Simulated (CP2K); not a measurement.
# C2H3FNSi (SMILES C[Si](F)C#N): MNDOD

What is the energy difference between two shapes of C2H3FNSi at MNDOD? 

The results are computed with CP2K 2026.2.

2 further runs of the same task are left out: 2 set aside as unsound or not needed.

### 1 The molecule

The species is C2H3FNSi (8 atoms), meant as a doublet with charge 0. SMILES: `C[Si](F)C#N`. Geometry: relaxed at GFN2-xTB.

Bond lengths: C1–Si2 1.886 Å, Si2–F3 1.623 Å, Si2–C4 1.839 Å, C4–N5 1.151 Å, C1–H6 1.089 Å, C1–H7 1.087 Å, C1–H8 1.086 Å. Angles: C1–Si2–F3 108.4°, C1–Si2–C4 118.2°, F3–Si2–C4 107.4°, Si2–C4–N5 169.9°, Si2–C1–H6 110.0°, Si2–C1–H7 111.2°, Si2–C1–H8 111.4°, H6–C1–H7 107.8°, H6–C1–H8 108.2°, H7–C1–H8 108.1°.

### 2 Energy and gradient at MNDOD

Contents of gas.inp:

```
&GLOBAL
    PROJECT_NAME gas
    RUN_TYPE ENERGY_FORCE
    PRINT_LEVEL MEDIUM
&END GLOBAL

&FORCE_EVAL
    METHOD Quickstep
    &DFT
        MULTIPLICITY 2
        LSD T
        &QS
            METHOD MNDOD
            EPS_DEFAULT 1.0E-10
            &SE
                &COULOMB
                    CUTOFF [angstrom] 50
                    RC_RANGE [angstrom] 0
                &END COULOMB
                &EXCHANGE
                    CUTOFF [angstrom] 50
                    RC_RANGE [angstrom] 0
                &END EXCHANGE
            &END SE
        &END QS
        # cluster boundary conditions
        &POISSON
            PERIODIC NONE
            POISSON_SOLVER ANALYTIC
        &END POISSON
        # SCF settings
        &SCF
            SCF_GUESS ATOMIC
            EPS_SCF 1.0E-06
            MAX_SCF 80
            &DIAGONALIZATION
                ALGORITHM STANDARD
            &END DIAGONALIZATION
            &MIXING
                METHOD DIRECT_P_MIXING
                ALPHA 0.4
            &END MIXING
        &END SCF
        # extra output
        &PRINT
            &MOMENTS
                PERIODIC F
                REFERENCE COM
                MAX_MOMENT 1
            &END MOMENTS
            &MO ON
                ENERGIES T
                OCCUPATION_NUMBERS T
                NDIGITS 6
                &EACH
                    QS_SCF 0
                &END EACH
                ADD_LAST NUMERIC
            &END MO
            &HIRSHFELD OFF
            &END HIRSHFELD
        &END PRINT
    &END DFT
    # structure
    &SUBSYS
        &CELL
            ABC 15.8 15.6 16.1
            PERIODIC NONE
        &END CELL
        &COORD
            C     -0.752000    -0.727340     0.662090
            Si     0.569950     0.565980     0.294490
            F      2.025550    -0.095140     0.574030
            C      0.616620     1.307550    -1.387910
            N      0.596260     1.944890    -2.346680
            H     -0.542980    -1.641150     0.107250
            H     -0.774270    -0.978080     1.719560
            H     -1.739140    -0.376710     0.377160
        &END COORD
        &TOPOLOGY
            &CENTER_COORDINATES
            &END CENTER_COORDINATES
        &END TOPOLOGY
    &END SUBSYS
    # extra output
    &PRINT
        &FORCES ON
        &END FORCES
    &END PRINT
&END FORCE_EVAL
```

Run with:

```console
$ OMP_NUM_THREADS=1 cp2k.psmp -i gas.inp > gas.out 2>&1
```

Log, cut to the lines that bear on the results:

```text
CP2K| version string:                                       CP2K version 2026.2
[...]
 GLOBAL| Method name                                                        CP2K
[...]
 GLOBAL| Run type                                                   ENERGY_FORCE
[...]
                             - Atoms:                                          8
[...]
                             - Spherical basis functions:                     28
[...]
 Number of electrons:                                                         14
[...]
     1 P_Mix/Diag. 0.40E+00    0.0     0.46200430       -32.3965410080 -3.24E+01
[...]
    20 DIIS/Diag.  0.12E-06    0.0     0.00000089       -39.4070698594 -3.80E-12
  *** SCF run converged in    20 steps ***
  Core-core repulsion energy [eV]:                           1638.66012199734519
  Core Hamiltonian energy [eV]:                             -1751.25886811477017
  Two-electron integral energy [eV]:                        -1919.44431698014250
  Electronic energy [eV]:                                   -2710.98102660484165
  Total energy [eV]:                                        -1072.32090460749600
  Atomic reference energy [eV]:                              1069.80042785399837
  Heat of formation [kcal/mol]:                               -58.12357933834295
[...]
 SE_DIPOLE| Moment [Debye]          1.27079472       0.98294202      -2.31336084
 SE_DIPOLE| Derivative [a.u.]       0.00000000       0.00000000       0.00000000
 ENERGY| Total FORCE_EVAL ( QS ) energy [hartree]            -39.407069859445578
 FORCES| Atomic forces [hartree/bohr]
 FORCES|   Atom     x               y               z               |f|
 FORCES|      1  1.29825869E-02  1.70363963E-02 -1.02065478E-02   2.37267777E-02
 FORCES|      2 -3.98897532E-02  1.69972567E-02 -1.38489399E-02   4.55180435E-02
 FORCES|      3  5.08481330E-02 -1.95360168E-02  1.23445480E-02   5.58531686E-02
 FORCES|      4 -8.45780510E-03 -2.37712432E-02  5.08280076E-02   5.67458618E-02
 FORCES|      5  1.16057832E-03  2.34211443E-02 -4.40455608E-02   4.98989817E-02
 FORCES|      6  3.61728715E-03 -1.89094581E-02 -1.15803480E-02   2.24667940E-02
 FORCES|      7  9.67438072E-04 -3.25731856E-03  2.24431805E-02   2.26989518E-02
 FORCES|      8 -2.12284651E-02  8.01923940E-03 -5.93433952E-03   2.34557523E-02
 FORCES| Sum    -3.88578059E-16  5.86336535E-16  7.94503352E-16
 FORCES| Total atomic force                                       1.06114043E-15
[...]
```

It took 0.28 s on 1 thread of Arm Neoverse V1, shared host.

### 3 The distorted shape

Contents of gas.inp:

```
&GLOBAL
  PROJECT gas
  RUN_TYPE ENERGY_FORCE
  PRINT_LEVEL MEDIUM
&END GLOBAL

&FORCE_EVAL
  METHOD QUICKSTEP
  &DFT
    CHARGE 0
    MULTIPLICITY 2
    UKS T
    &QS
      METHOD MNDOD
      EPS_DEFAULT 1.0E-10
      &SE
        &COULOMB
          CUTOFF [angstrom] 50
          RC_RANGE [angstrom] 0
        &END COULOMB
        &EXCHANGE
          CUTOFF [angstrom] 50
          RC_RANGE [angstrom] 0
        &END EXCHANGE
      &END SE
    &END QS
    # isolated system
    &POISSON
      PERIODIC NONE
      POISSON_SOLVER ANALYTIC
    &END POISSON
    # SCF settings
    &SCF
      SCF_GUESS ATOMIC
      EPS_SCF 1.0E-06
      MAX_SCF 80
      &DIAGONALIZATION
        ALGORITHM STANDARD
      &END DIAGONALIZATION
      &MIXING
        METHOD DIRECT_P_MIXING
        ALPHA 0.4
      &END MIXING
    &END SCF
    &PRINT
      &MOMENTS
        PERIODIC F
        REFERENCE COM
        MAX_MOMENT 1
      &END MOMENTS
      &MO ON
        ENERGIES T
        OCCUPATION_NUMBERS T
        NDIGITS 6
        &EACH
          QS_SCF 0
        &END EACH
        ADD_LAST NUMERIC
      &END MO
      &HIRSHFELD OFF
      &END HIRSHFELD
    &END PRINT
  &END DFT
  # atoms, cell and kinds
  &SUBSYS
    &CELL
      ABC [angstrom] 15.8 15.6 16
      PERIODIC NONE
    &END CELL
    &COORD
      C     -0.754002    -0.733483     0.628738
      Si     0.544214     0.574065     0.280033
      F      2.043948    -0.122694     0.560259
      C      0.604522     1.311597    -1.368503
      N      0.609861     1.959993    -2.341334
      H     -0.549071    -1.627393     0.095811
      H     -0.750356    -1.001715     1.707640
      H     -1.739667    -0.383695     0.352153
    &END COORD
    &TOPOLOGY
      &CENTER_COORDINATES
      &END CENTER_COORDINATES
    &END TOPOLOGY
  &END SUBSYS
  # extra output
  &PRINT
    &FORCES ON
    &END FORCES
  &END PRINT
&END FORCE_EVAL
```

Run with:

```console
$ OMP_NUM_THREADS=1 cp2k.psmp -i gas.inp -o gas.out
```

Log, cut to the lines that bear on the results:

```text
CP2K| version string:                                       CP2K version 2026.2
[...]
 GLOBAL| Method name                                                        CP2K
[...]
 GLOBAL| Run type                                                   ENERGY_FORCE
[...]
                             - Atoms:                                          8
[...]
                             - Spherical basis functions:                     28
[...]
 Number of electrons:                                                         14
[...]
     1 P_Mix/Diag. 0.40E+00    0.0     0.46072638       -32.4597181818 -3.25E+01
[...]
    19 DIIS/Diag.  0.23E-06    0.0     0.00000061       -39.4092825809 -2.39E-11
  *** SCF run converged in    19 steps ***
  Core-core repulsion energy [eV]:                           1632.82364016227280
  Core Hamiltonian energy [eV]:                             -1751.80614395369003
  Two-electron integral energy [eV]:                        -1906.79722405804682
  Electronic energy [eV]:                                   -2705.20475598271332
  Total energy [eV]:                                        -1072.38111582044075
  Atomic reference energy [eV]:                              1069.80042785399837
  Heat of formation [kcal/mol]:                               -59.51208300448120
[...]
 ENERGY| Total FORCE_EVAL ( QS ) energy [hartree]            -39.409282580905526
 FORCES| Atomic forces [hartree/bohr]
 FORCES|   Atom     x               y               z               |f|
 FORCES|      1  1.05018301E-02  2.80090744E-02  1.93159580E-02   3.56076245E-02
 FORCES|      2  6.02983305E-03 -6.44822341E-03  4.85989278E-03   1.00775508E-02
 FORCES|      3  7.22470148E-03  5.45552200E-04  4.02540511E-03   8.28841511E-03
 FORCES|      4 -7.73786902E-03  8.48682422E-03 -1.38138040E-03   1.15675846E-02
 FORCES|      5  1.46960804E-03 -2.93725715E-03 -3.86489720E-03   5.07194812E-03
 FORCES|      6  8.25984878E-03 -3.81361929E-02 -2.45720570E-02   4.61126912E-02
 FORCES|      7 -8.94561744E-04  2.08269992E-03  6.27154070E-03   6.66859074E-03
 FORCES|      8 -2.48533907E-02  8.39752263E-03 -4.65446206E-03   2.66434501E-02
 FORCES| Sum    -2.56739074E-16 -4.23272528E-16  1.17961196E-16
 FORCES| Total atomic force                                       5.08910040E-16
[...]
```

It took 0.28 s on 1 thread of Arm Neoverse V1, shared host.

### 4 What came out

Level: MNDOD.

| quantity | value |
| --- | --- |
| first shape: total energy | -39.40707 Eh |
| first shape: dipole moment | 2.82 D |
| first shape: HOMO energy (highest over α and β) | -9.37 eV |
| first shape: heat of formation at this unrelaxed shape | -58.1 kcal/mol |
| first shape: largest force on an atom | 2.918 eV/Å |
| distorted shape: total energy | -39.40928 Eh |
| distorted shape: dipole moment | 2.75 D |
| distorted shape: HOMO energy (highest over α and β) | -9.42 eV |
| distorted shape: heat of formation at this unrelaxed shape | -59.5 kcal/mol |
| distorted shape: largest force on an atom | 2.371 eV/Å |
| energy change with the atoms displaced | -0.060 eV |

What this shows: With the atoms displaced the energy falls by 0.06 eV (1.4 kcal/mol). The first shape isn't relaxed at this level, so the change isn't measured from a minimum. The largest force (first shape) is 2.92 eV/Å: the shape isn't a stationary point for this species at this level.
